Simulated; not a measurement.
**PaBr3 (BiF3 type): from the first guess to the electronic structure**

What volume does PaBr3 (BiF3 type) take, and is it a metal or an insulator at this level? The pressure is brought towards zero step by step, and the electronic structure follows. This structure was made by substitution into a known type, so it needn't be the compound's stable form.

Program: an electronic-structure code. Level of theory: DFT PBEsol, scalar-relativistic, plane waves, PAW. These are calculated values, not measurements.

### Step 1. The system as given

Symmetry: Fm-3m, No. 225, cubic system. Conventional cell: a = 7.338 Å, b = 7.338 Å, c = 7.338 Å, α = 90.00°, β = 90.00°, γ = 90.00°. Around Pa (site symmetry m-3m) lie 8 Br at 3.18 Å. Br (site symmetry m-3m) has 8 Br at 3.18 Å as nearest neighbours. Br (site symmetry -43m) is surrounded by 4 Pa at 3.18 Å and 4 Br at 3.18 Å.

Structure file:

```cif
data_structure
_symmetry_space_group_name_H-M 'P 1'
_symmetry_Int_Tables_number 1
_cell_length_a 5.1889
_cell_length_b 5.1889
_cell_length_c 5.1889
_cell_angle_alpha 60.000
_cell_angle_beta 60.000
_cell_angle_gamma 60.000
_cell_volume 98.79
loop_
_atom_site_label
_atom_site_type_symbol
_atom_site_fract_x
_atom_site_fract_y
_atom_site_fract_z
_atom_site_occupancy
Pa1 Pa 0.00000 0.00000 0.00000 1
Br1 Br 0.50000 0.50000 0.50000 1
Br2 Br 0.25000 0.25000 0.25000 1
Br3 Br 0.75000 0.75000 0.75000 1
```

Starting moments: Pa 2.00 μB.

### Step 2. The first run

File input.yaml:

```yaml
crystal:
  lattice:
    - [0.0, 3.669124367, 3.669124367]
    - [3.669124367, 0.0, 3.669124367]
    - [3.669124367, 3.669124367, 0.0]
  atoms:
    - { symbol: Pa, position: [0.0, 0.0, 0.0], spin: 2.0 }
    - { symbol: Br, position: [0.5, 0.5, 0.5] }
    - { symbol: Br, position: [0.25, 0.25, 0.25] }
    - { symbol: Br, position: [0.75, 0.75, 0.75] }
basis:
  ecutwfc: 420
  ecutrho_ratio: 4
kpoints:
  mp_grid: { grid: [8, 8, 8] }
hamiltonian:
  xc: pbesol
scf:
  occupations: { method: gaussian, width: 0.05 }
output:
  forces: true
  stress: true
  eigenvalues: true
  populations: true
magnetization:
  spin_polarized: true
```

Log, shortened:

```text
Warning: RAYON_NUM_THREADS=4 ignored (pool sized by the plan → 4); use --threads N
Pa: projections on atomic orbitals take those of the free atom [Xe 4f14 5d10] 5f2 6s2 6p6 6d1 7s2, of charge +0.00 (hamiltonian.pseudopotentials.projection_atoms); the dataset's partial waves leave at most 6.5e-5 of an orbital's norm unspanned inside its sphere
band count auto-derived: 27 (N_el = 34.0; filled up to band 17; 22 by the electrons, moments and atoms)
[...]
Pseudopotentials: kind: paw
Pseudopotential: Pa, paw, valence charge 13, recommended cutoff 420 eV (normal), Pa.paw
Pseudopotential: Br, paw, valence charge 7, recommended cutoff 420 eV (normal), Br.paw
Functional definition: PBEsol
[...]
Crystal: 4 atoms, lattice volume = 98.791 Å³
Basis set: ecut = 420 eV, 1917 PW (Γ), exchange–correlation on 72×72×72 points (8 copies of the dense FFT grid, shifted against one another)
Bands: 27, of which v1, the nominal top of the filled ones, is band 17 counted from 1 (16 counted from 0)
Symmetry: 48 space group operations
Space group: Fm-3m (ITA 225), of the structure as read, at distance tolerance 4.6e-5 Å
Magnetic group: BNS 225.116 (UNI 1618), of the structure as read, at distance tolerance 4.6e-5 Å
k-points: 29 of 512
[...]
Starting moments: Σ|m| = 2 μB on 1 of 4 sites
[...]
SCF iter   9: F=-21679.657398 eV  HF=-21679.657398 eV  |F-HF|=9.35e-10  |Δ(HF+E_count)|=   9.75e-8  Δρ=1.65e-6 (↑1.65e-6 ↓1.20e-6)  dr2=3.74e-9  dr2_m=1.02e-9  M=1.945 μB ∫|m|=2.112 μB  ethr=2.33e-10  ⟨swp⟩=9.5  Hψ=8361  notcnv=0
[...]
SCF converged after 9 iterations
Magnetization: 1.9445 μB (17.9723 up, 16.0277 down)
Absolute magnetization: 2.1115 μB (∫|ρ↑−ρ↓|, with the PAW one-centre terms)
Spin contamination: 0.0066 ħ² per cell (⟨S²⟩ above its minimum at these occupations)
Per-site moments (μB) at R_I (Å): [(1.6967873783403766, 1.3107414009799305), (-0.030757536324232112, 1.3107414009799305), (-0.011155965797368285, 1.3107414009799305), (-0.011155965797368116, 1.3107414009799305)]
Free energy (F): -21679.657398 eV
[...]
E sigma→0 (E₀):  -21679.648464 eV
Entropy (-TS):   -0.017868 eV (-4.467 meV/atom)
Fermi energy:    11.353157 eV
[...]
--- Forces (eV/Å), atoms counted from 1 ---
  atom   1  Pa    -0.00000000    -0.00000000     0.00000000
  atom   2  Br     0.00000000    -0.00000000     0.00000000
  atom   3  Br     0.00000000     0.00000000     0.00000000
  atom   4  Br    -0.00000000     0.00000000    -0.00000000
[...]
--- Stress (GPa, compression-positive) ---
       -1.320710      -0.000000       0.000000
        0.000000      -1.320710       0.000000
       -0.000000       0.000000      -1.320710
  P = ⅓ Tr σ = -1.3207 GPa (-13.207 kbar)
--- Band table (eV; the first three rows and the last of 58) ---
[... band rows left out ...]
[...]
--- Löwdin populations: 4 sites ---
  site symbol       q [e]    m [muB]
     0     Pa     12.7475     2.0359
     1     Br      7.2405    -0.0407
     2     Br      6.9258    -0.0389
     3     Br      6.9258    -0.0389
  spilling = 0.004716 (of n_electrons = 34.000000)
```

Wall time 5.8 s (4 threads of an x86-64 CPU, shared host); peak memory 0.54 GiB.

In short: volume 24.698 Å³/atom, pressure -1.32 GPa, a metal on this mesh, moments in the atoms' spheres Pa 1.70 μB.

### Step 3. Volume 24.480 Å³/atom

input.yaml: that of step 2 with these lines changed.

```diff
@@ -2,7 +2,7 @@
   lattice:
-    - [0.0, 3.669124367, 3.669124367]
-    - [3.669124367, 0.0, 3.669124367]
-    - [3.669124367, 3.669124367, 0.0]
+    - [0.0, 3.6583240562, 3.6583240562]
+    - [3.6583240562, 0.0, 3.6583240562]
+    - [3.6583240562, 3.6583240562, 0.0]
   atoms:
-    - { symbol: Pa, position: [0.0, 0.0, 0.0], spin: 2.0 }
+    - { symbol: Pa, position: [0.0, 0.0, 0.0], spin: 1.87 }
     - { symbol: Br, position: [0.5, 0.5, 0.5] }
```

Log:

```text
Warning: RAYON_NUM_THREADS=4 ignored (pool sized by the plan → 4); use --threads N
Pa: projections on atomic orbitals take those of the free atom [Xe 4f14 5d10] 5f2 6s2 6p6 6d1 7s2, of charge +0.00 (hamiltonian.pseudopotentials.projection_atoms); the dataset's partial waves leave at most 6.5e-5 of an orbital's norm unspanned inside its sphere
band count auto-derived: 27 (N_el = 34.0; filled up to band 17; 22 by the electrons, moments and atoms)
Engine: dft, x86_64-unknown-linux-gnu
[... 4 set-up lines as earlier in the session ...]
  exchange = pbesol_x
  correlation = pbesol_c
Crystal: 4 atoms, lattice volume = 97.921 Å³
Basis set: ecut = 420 eV, 1917 PW (Γ), exchange–correlation on 72×72×72 points (8 copies of the dense FFT grid, shifted against one another)
Bands: 27, of which v1, the nominal top of the filled ones, is band 17 counted from 1 (16 counted from 0)
[... 2 set-up lines as earlier in the session ...]
Magnetic group: BNS 225.116 (UNI 1618), of the structure as read, at distance tolerance 4.6e-5 Å
k-points: 29 of 512
Non-local potential: Pa, projectors of the file, l = 0: 3, l = 1: 2, l = 2: 2, l = 3: 3
Non-local potential: Br, projectors of the file, l = 0: 2, l = 1: 2, l = 2: 2
PAW form: soft (Blöchl's): semilocal exchange-correlation on the pseudo side does not see the compensation charge
PAW frozen core: Pa, regenerated for the run's functional, and the local potential with it (the file was generated under x = pbe(κ = 0.804, μ = 0.2195149727645171), c = pbe(β = 0.06672455060314922))
PAW frozen core: Br, regenerated for the run's functional, and the local potential with it (the file was generated under x = pbe(κ = 0.804, μ = 0.2195149727645171), c = pbe(β = 0.06672455060314922))
PAW one-centre angular grid: Pa, 590 points (default); XC on 64 Gauss nodes
PAW one-centre angular grid: Br, 110 points (default); XC on 64 Gauss nodes
Initial density: superposition of atomic densities (chi_scale 0.1, normalization cell, long waves kept (reshape's long-wave potential 0.00 eV rms))
Starting moments: Σ|m| = 1.87 μB on 1 of 4 sites
Initial wavefunctions: pseudopotential atomic-orbital guess
Functional: x = pbesol(κ = 0.804, μ = 0.12345679012345678), c = pbesol(β = 0.046)
SCF iter   1: F=—  HF=-21679.004970 eV  |F-HF|=—  |Δ(HF+E_count)|=         —  Δρ=1.60e-2 (↑1.60e-2 ↓1.24e-2)  dr2=1.36e0  dr2_m=1.36e-2  M=1.695 μB ∫|m|=1.899 μB  β_m=0.30  ethr=3.10e-3  ⟨swp⟩=6.2  Hψ=7050  notcnv=0
Mixer restart at iter 1: flushing history
preconditioner: auto → Kerker (q_TF=auto, 2.287 Å⁻¹)  [metal: Δε(μ)=0.009 eV  Ē_g=7.834 eV  σ=0.050 eV  W_gap=0.10  n_scr=14 (ndim 8)  ℏωp=19.1 eV  f_vac=0.000  D(μ)=14.88/eV (n_scr^D=258)]
spin=Collinear: Kerker preconditioning applied to the charge; magnetization (m = ρ↑ − ρ↓) channel mixes plain (no charge-response kernel on spin).
SCF iter   2: F=—  HF=-21679.108825 eV  |F-HF|=—  |Δ(HF+E_count)|=   1.04e-1  Δρ=1.30e-2 (↑1.30e-2 ↓8.66e-3)  dr2=7.58e-1  dr2_m=1.37e-2  M=1.717 μB ∫|m|=1.914 μB  β_m=0.64  ethr=3.10e-3  ⟨swp⟩=2.0  Hψ=2380  notcnv=0  defer=125
SCF iter   3: F=—  HF=-21679.559772 eV  |F-HF|=—  |Δ(HF+E_count)|=   4.51e-1  Δρ=8.04e-3 (↑8.04e-3 ↓1.84e-3)  dr2=1.15e-1  dr2_m=1.06e-2  M=1.817 μB ∫|m|=1.995 μB  β_m=0.82  ethr=2.23e-3  ⟨swp⟩=2.7  Hψ=3058  notcnv=0  defer=137
SCF iter   4: F=—  HF=-21679.647183 eV  |F-HF|=—  |Δ(HF+E_count)|=   8.74e-2  Δρ=2.66e-3 (↑2.66e-3 ↓1.28e-3)  dr2=7.15e-3  dr2_m=1.44e-3  M=1.968 μB ∫|m|=2.115 μB  β_m=0.87  ethr=3.39e-4  ⟨swp⟩=3.6  Hψ=3796  notcnv=0  defer=139
SCF iter   5: F=—  HF=-21679.663114 eV  |F-HF|=—  |Δ(HF+E_count)|=   1.59e-2  Δρ=4.20e-4 (↑4.20e-4 ↓3.78e-4)  dr2=7.58e-4  dr2_m=9.04e-6  M=1.937 μB ∫|m|=2.100 μB  β_m=0.94  ethr=2.10e-5  ⟨swp⟩=2.4  Hψ=3267  notcnv=0  defer=145
SCF iter   6: F=—  HF=-21679.663206 eV  |F-HF|=—  |Δ(HF+E_count)|=   9.18e-5  Δρ=2.36e-4 (↑2.36e-4 ↓1.12e-4)  dr2=8.03e-5  dr2_m=1.19e-5  M=1.934 μB ∫|m|=2.100 μB  β_m=0.97  ethr=2.23e-6  ⟨swp⟩=2.6  Hψ=2504  notcnv=0  defer=140
SCF iter   7: F=—  HF=-21679.663430 eV  |F-HF|=—  |Δ(HF+E_count)|=   2.25e-4  Δρ=5.45e-5 (↑5.45e-5 ↓2.33e-5)  dr2=3.01e-6  dr2_m=9.63e-7  M=1.927 μB ∫|m|=2.092 μB  β_m=0.96  ethr=2.36e-7  ⟨swp⟩=2.0  Hψ=2914  notcnv=0  defer=140
SCF iter   8: F=—  HF=-21679.663431 eV  |F-HF|=—  |Δ(HF+E_count)|=   1.03e-6  Δρ=1.78e-5 (↑1.78e-5 ↓7.09e-6)  dr2=2.11e-7  dr2_m=1.13e-7  M=1.926 μB ∫|m|=2.091 μB  β_m=0.98  ethr=8.84e-9  ⟨swp⟩=2.1  Hψ=2347  notcnv=0  defer=140
SCF iter   9: F=—  HF=-21679.663432 eV  |F-HF|=—  |Δ(HF+E_count)|=   5.77e-7  Δρ=4.36e-6 (↑4.36e-6 ↓1.22e-6)  dr2=2.37e-8  dr2_m=4.29e-9  M=1.926 μB ∫|m|=2.091 μB  β_m=0.99  ethr=6.21e-10  ⟨swp⟩=2.0  Hψ=2591  notcnv=0  defer=140
SCF iter  10: F=-21679.663432 eV  HF=-21679.663432 eV  |F-HF|=6.69e-10  |Δ(HF+E_count)|=   5.00e-8  Δρ=7.27e-7 (↑7.27e-7 ↓3.40e-7)  dr2=1.14e-9  dr2_m=1.12e-10  M=1.926 μB ∫|m|=2.091 μB  ethr=6.97e-11  ⟨swp⟩=8.6  Hψ=7420  notcnv=0
SCF 1 converged in 10 iterations: F = -21679.663432 eV  dr2 = 1.14e-9
SCF converged after 10 iterations
Magnetization: 1.9259 μB (17.9630 up, 16.0370 down)
Absolute magnetization: 2.0904 μB (∫|ρ↑−ρ↓|, with the PAW one-centre terms)
Spin contamination: 0.0067 ħ² per cell (⟨S²⟩ above its minimum at these occupations)
Per-site moments (μB) at R_I (Å): [(1.6791749975747223, 1.3068831467772837), (-0.030504114907052675, 1.306883146777284), (-0.0107045532562532, 1.3068831467772841), (-0.010704553256252922, 1.3068831467772837)]
Free energy (F): -21679.663432 eV
Harris-Foulkes:  -21679.663432 eV  (|F-HF|=6.69e-10)
Internal energy: -21679.646014 eV  (E = F + TS)
E sigma→0 (E₀):  -21679.654723 eV
Entropy (-TS):   -0.017418 eV (-4.354 meV/atom)
Fermi energy:    11.487056 eV
--- Per-component energies (eV) ---
  E_band       = 1.835484
  E_kinetic    = 645.928933
  E_local      = -905.305131  (includes V_loc(G=0)·N_el)
  E_nonlocal   = 426.377413
  E_hartree    = 236.476711
  E_xc         = -1012.172861
  E_vxc        = -482.528585  (∫ρ·V_xc dr)
  E_paw        = -18903.535737  (= ΣΔE_a)
  E_vpaw       = -155.589961  (= ΣTr[D̂ρ^β])
  E_aug_tail   = 0.000002  (compensation charges beyond the density's cutoff)
  E_ewald      = -2167.849918
  E_core_change = 0.434573  (= ΣΔE_core)
  E_smearing   = -0.017418  (= −TS)
  E_closure    = 0.000000  (closes the sum)
  Σ components = -21679.663432   (vs F -21679.663432, Δ=0.00e0)
--- Forces (eV/Å), atoms counted from 1 ---
  atom   1  Pa    -0.00000000     0.00000000    -0.00000000
  atom   2  Br     0.00000000     0.00000000     0.00000000
  atom   3  Br     0.00000000    -0.00000000    -0.00000000
  atom   4  Br     0.00000000     0.00000000     0.00000000
  max |Σ_I F_I| component: 2.78e-17 eV/Å
--- Stress (GPa, compression-positive) ---
       -0.898439      -0.000000       0.000000
        0.000000      -0.898439       0.000000
        0.000000      -0.000000      -0.898439
  P = ⅓ Tr σ = -0.8984 GPa (-8.984 kbar)
--- Band table (eV; the first three rows and the last of 58) ---
  k-point 0 ↑: bands = ["-31.5248", "-8.2514", "-8.2514", "-8.2514", "-6.4244", "-5.0206", "-3.7482", "4.8293", "4.8293", "4.8293", "5.9447", "5.9447", "5.9447", "8.6656", "8.6656", "8.6656", "10.8318", "10.8318", "11.5200", "11.5200", "11.5200", "12.0572", "12.1271", "12.1271", "12.1271", "12.7549", "15.3778"]
  k-point 1 ↑: bands = ["-31.5246", "-8.3162", "-8.2538", "-8.2538", "-6.2859", "-5.0582", "-3.8106", "4.8020", "4.8309", "4.8309", "5.9412", "5.9412", "6.3838", "8.1307", "8.6275", "8.6275", "11.0403", "11.0403", "11.5216", "11.5388", "11.5388", "12.0535", "12.0889", "12.1726", "12.1726", "13.3297", "15.1367"]
  k-point 2 ↑: bands = ["-31.5242", "-8.4457", "-8.2598", "-8.2598", "-5.9703", "-5.1370", "-3.9713", "4.7928", "4.7928", "4.9627", "6.0209", "6.0209", "6.6207", "7.9424", "8.5040", "8.5040", "11.3364", "11.3364", "11.5254", "11.6845", "11.6845", "12.0031", "12.0601", "12.4370", "12.4370", "13.8840", "14.5017"]
  k-point 28 ↓: bands = ["-30.5754", "-7.7389", "-7.7389", "-7.5161", "-5.1342", "-5.1342", "-4.5556", "3.8287", "5.4603", "5.4603", "5.8852", "7.1415", "7.3334", "8.4495", "8.4495", "8.5713", "12.3111", "12.4719", "12.4719", "12.6139", "12.6484", "12.6484", "12.7490", "12.8784", "13.2405", "13.6963", "13.6963"]
--- Löwdin populations: 4 sites ---
  site symbol       q [e]    m [muB]
     0     Pa     12.7710     2.0161
     1     Br      7.2333    -0.0403
     2     Br      6.9165    -0.0385
     3     Br      6.9165    -0.0385
  spilling = 0.004789 (of n_electrons = 34.000000)
```

Wall time 5.8 s (4 threads of an x86-64 CPU, shared host); peak memory 0.55 GiB.

Result: volume 24.480 Å³/atom, pressure -0.90 GPa, metallic, moments in the atoms' spheres Pa 1.68 μB.

(Part 1 of 2 ends here.)
